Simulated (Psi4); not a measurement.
**UMP2/pcseg-3 (density fitting, density fitting for correlation, sweep point 4) run of GaHClO (SMILES [O][GaH][Cl])**

Aim: the vertical electron affinity of GaHClO at UMP2/pcseg-3 (density fitting, density fitting for correlation, sweep point 4), from 2 runs. 

Program for the calculation: Psi4 1.11.

2 further runs of the same task are left out: 2 that didn't finish.

## (1) The molecule

The species is GaHClO (4 atoms), meant as a doublet with charge 0. SMILES: `[O][GaH][Cl]`. The coordinates come from a PBE0-D4/def2-TZVP relaxation.

Bond lengths: O1–Ga2 1.796 Å, Ga2–Cl3 2.128 Å, Ga2–H4 1.543 Å. Angles: O1–Ga2–Cl3 112.7°, O1–Ga2–H4 122.7°, Cl3–Ga2–H4 124.6°.

## (2) The energy at UMP2/pcseg-3 (density fitting, density fitting for correlation, sweep point 4)

Input file run.py:

```python
import psi4

psi4.set_memory('1600 MB')
psi4.set_num_threads(1)
psi4.set_output_file('psi4.out', False)

molecule = psi4.geometry("""
0 2
O     -1.739800    -0.117700    -0.212200
Ga     0.030900     0.144300    -0.061200
Cl     1.050700    -1.557300     0.708800
H      0.713700     1.470500    -0.455700
symmetry c1
""")

psi4.set_options(dict(reference='uhf', puream=True, scf_type='df', num_frozen_docc=15, maxiter=150))

result = psi4.energy('mp2/pcseg-3', molecule=molecule)
print(f'mp2/pcseg-3 energy: {result:.10f} Eh')
```

The run is started by

```console
python run.py
```

psi4.out, cut to the lines that bear on the results:

```text
[...]
  Running in c1 symmetry.
[...]
  Nuclear repulsion =  240.936454910321658
[...]
  Multiplicity = 2
[...]
  Nalpha       = 29
  Nbeta        = 28
[...]
    Number of basis functions: 225
[...]
   @DF-UHF iter   1: -2456.41064070670518   -2.81963e+00   1.22655e-02 DIIS/ADIIS
[...]
   @DF-UHF iter  26: -2458.29981934100579   -3.56522e-10   9.34497e-09 DIIS
[...]
   @S^2 Observed:                7.598659191E-01
[...]
    Orbital Energies [Eh]
    ---------------------
    Alpha Occupied:
       1A   -378.736707     2A   -104.781870     3A    -48.125070
       4A    -42.453923     5A    -42.450875     6A    -42.449912
       7A    -20.613732     8A    -10.547492     9A     -8.014333
      10A     -8.013226    11A     -8.013165    12A     -6.430748
      13A     -4.529130    14A     -4.524584    15A     -4.522460
      16A     -1.353582    17A     -1.249377    18A     -1.244298
      19A     -1.240842    20A     -1.240194    21A     -1.221128
      22A     -1.077575    23A     -0.645437    24A     -0.636475
      25A     -0.546415    26A     -0.541479    27A     -0.497714
      28A     -0.474437    29A     -0.463299
    Alpha Virtual:
[...]
  @DF-UHF Final Energy: -2458.29981934100579
   => Energetics <=
    Nuclear Repulsion Energy =            240.9364549103216575
    One-Electron Energy =               -3906.1529872549308493
    Two-Electron Energy =                1206.9167130036030358
    Total Energy =                      -2458.2998193410062413
  UHF NO Occupations:
  HONO-2 :   27  A 1.9984438
  HONO-1 :   28  A 1.9978236
[...]
 Multipole Moments:
 ------------------------------------------------------------------------------------
     Multipole            Electronic (a.u.)      Nuclear  (a.u.)        Total (a.u.)
 ------------------------------------------------------------------------------------
 L = 1.  Multiply by 2.5417464519 to convert [e a0] to [Debye]
 Dipole X            :          0.3366485            0.1307370            0.4673855
 Dipole Y            :          1.2801862           -0.5616012            0.7185850
 Dipole Z            :         -0.4234681            0.2243643           -0.1991038
 Magnitude           :                                                    0.8800317
[...]
```

Standard output:

```text
mp2/pcseg-3 energy: -2458.9880448838 Eh
```

Run time: 32 s. Hardware: 1 thread of AMD EPYC, shared host; peak memory 0.55 GiB.

## (3) The singlet anion at the same level

Input file job.py:

```python
import psi4

psi4.set_memory('1600 MB')
psi4.set_num_threads(1)
psi4.core.set_output_file('output.dat', False)

mol = psi4.geometry("""
-1 1
O     -1.739800    -0.117700    -0.212200
Ga     0.030900     0.144300    -0.061200
Cl     1.050700    -1.557300     0.708800
H      0.713700     1.470500    -0.455700
symmetry c1
""")

psi4.set_options({
    'basis': 'pcseg-3',
    'puream': True,
    'scf_type': 'df',
    'num_frozen_docc': 15,
})

e_tot = psi4.energy("mp2", molecule=mol)
print(f'mp2 energy: {e_tot:.10f} Eh')
```

The run is started by

```console
python job.py
```

output.dat, cut to the lines that bear on the results:

```text
[...]
  Running in c1 symmetry.
[...]
  Nuclear repulsion =  240.936454910321658
[...]
  Multiplicity = 1
[...]
  Nalpha       = 29
  Nbeta        = 29
[...]
    Number of basis functions: 225
[...]
   @DF-RHF iter   1: -2456.66502925199438   -3.07402e+00   1.21851e-02 ADIIS/DIIS
[...]
   @DF-RHF iter  13: -2458.31685127979381   -3.54703e-11   6.77480e-09 DIIS
[...]
    Orbital Energies [Eh]
    ---------------------
    Doubly Occupied:
       1A   -378.491292     2A   -104.594482     3A    -47.879933
       4A    -42.208938     5A    -42.205882     6A    -42.204264
       7A    -20.248142     8A    -10.361398     9A     -7.828110
      10A     -7.827357    11A     -7.827262    12A     -6.185515
      13A     -4.284223    14A     -4.280133    15A     -4.275165
      16A     -1.011713    17A     -1.009092    18A     -0.999476
      19A     -0.995733    20A     -0.994433    21A     -0.902084
      22A     -0.879590    23A     -0.405171    24A     -0.317909
      25A     -0.298719    26A     -0.289997    27A     -0.196066
      28A     -0.162546    29A     -0.153303
[...]
  @DF-RHF Final Energy: -2458.31685127979381
   => Energetics <=
    Nuclear Repulsion Energy =            240.9364549103216575
    One-Electron Energy =               -3919.8707657043228210
    Two-Electron Energy =                1220.6174595142072121
    Total Energy =                      -2458.3168512797938092
[...]
 Multipole Moments:
 ------------------------------------------------------------------------------------
     Multipole            Electronic (a.u.)      Nuclear  (a.u.)        Total (a.u.)
 ------------------------------------------------------------------------------------
 L = 1.  Multiply by 2.5417464519 to convert [e a0] to [Debye]
 Dipole X            :          2.2137653            0.1307370            2.3445023
 Dipole Y            :          0.8241742           -0.5616012            0.2625730
 Dipole Z            :          0.0071063            0.2243643            0.2314706
 Magnitude           :                                                    2.3704882
[...]
```

The script printed:

```text
mp2 energy: -2459.1082149223 Eh
```

Wall time 17 s (1 thread of AMD EPYC, shared host); peak memory 0.54 GiB.

## (4) Summary of results

At UMP2/pcseg-3 (density fitting, density fitting for correlation, sweep point 4), 15 core orbitals frozen:

| quantity | value |
| --- | --- |
| doublet GaHClO: total energy | -2458.98804 Eh |
| doublet GaHClO: HOMO energy (Hartree–Fock orbitals) (highest over α and β) | -12.48 eV |
| doublet GaHClO: LUMO energy (Hartree–Fock orbitals) (lowest over α and β) | 0.94 eV |
| doublet GaHClO: correlation energy (15 core orbitals frozen) | -688.2 mEh |
| doublet GaHClO: ⟨S²⟩ of the reference determinant | 0.760 |
| singlet anion: total energy | -2459.10821 Eh |
| singlet anion: HOMO energy (Hartree–Fock orbitals) | -4.17 eV |
| singlet anion: LUMO energy (Hartree–Fock orbitals) | 5.27 eV |
| singlet anion: HOMO–LUMO gap (to an unbound level, set by the basis) | 9.44 eV |
| singlet anion: correlation energy (15 core orbitals frozen) | -791.4 mEh |
| vertical electron affinity (to the singlet anion) | 3.270 eV |

What this shows: At fixed nuclei the extra electron is bound by 3.27 eV (316 kJ/mol).
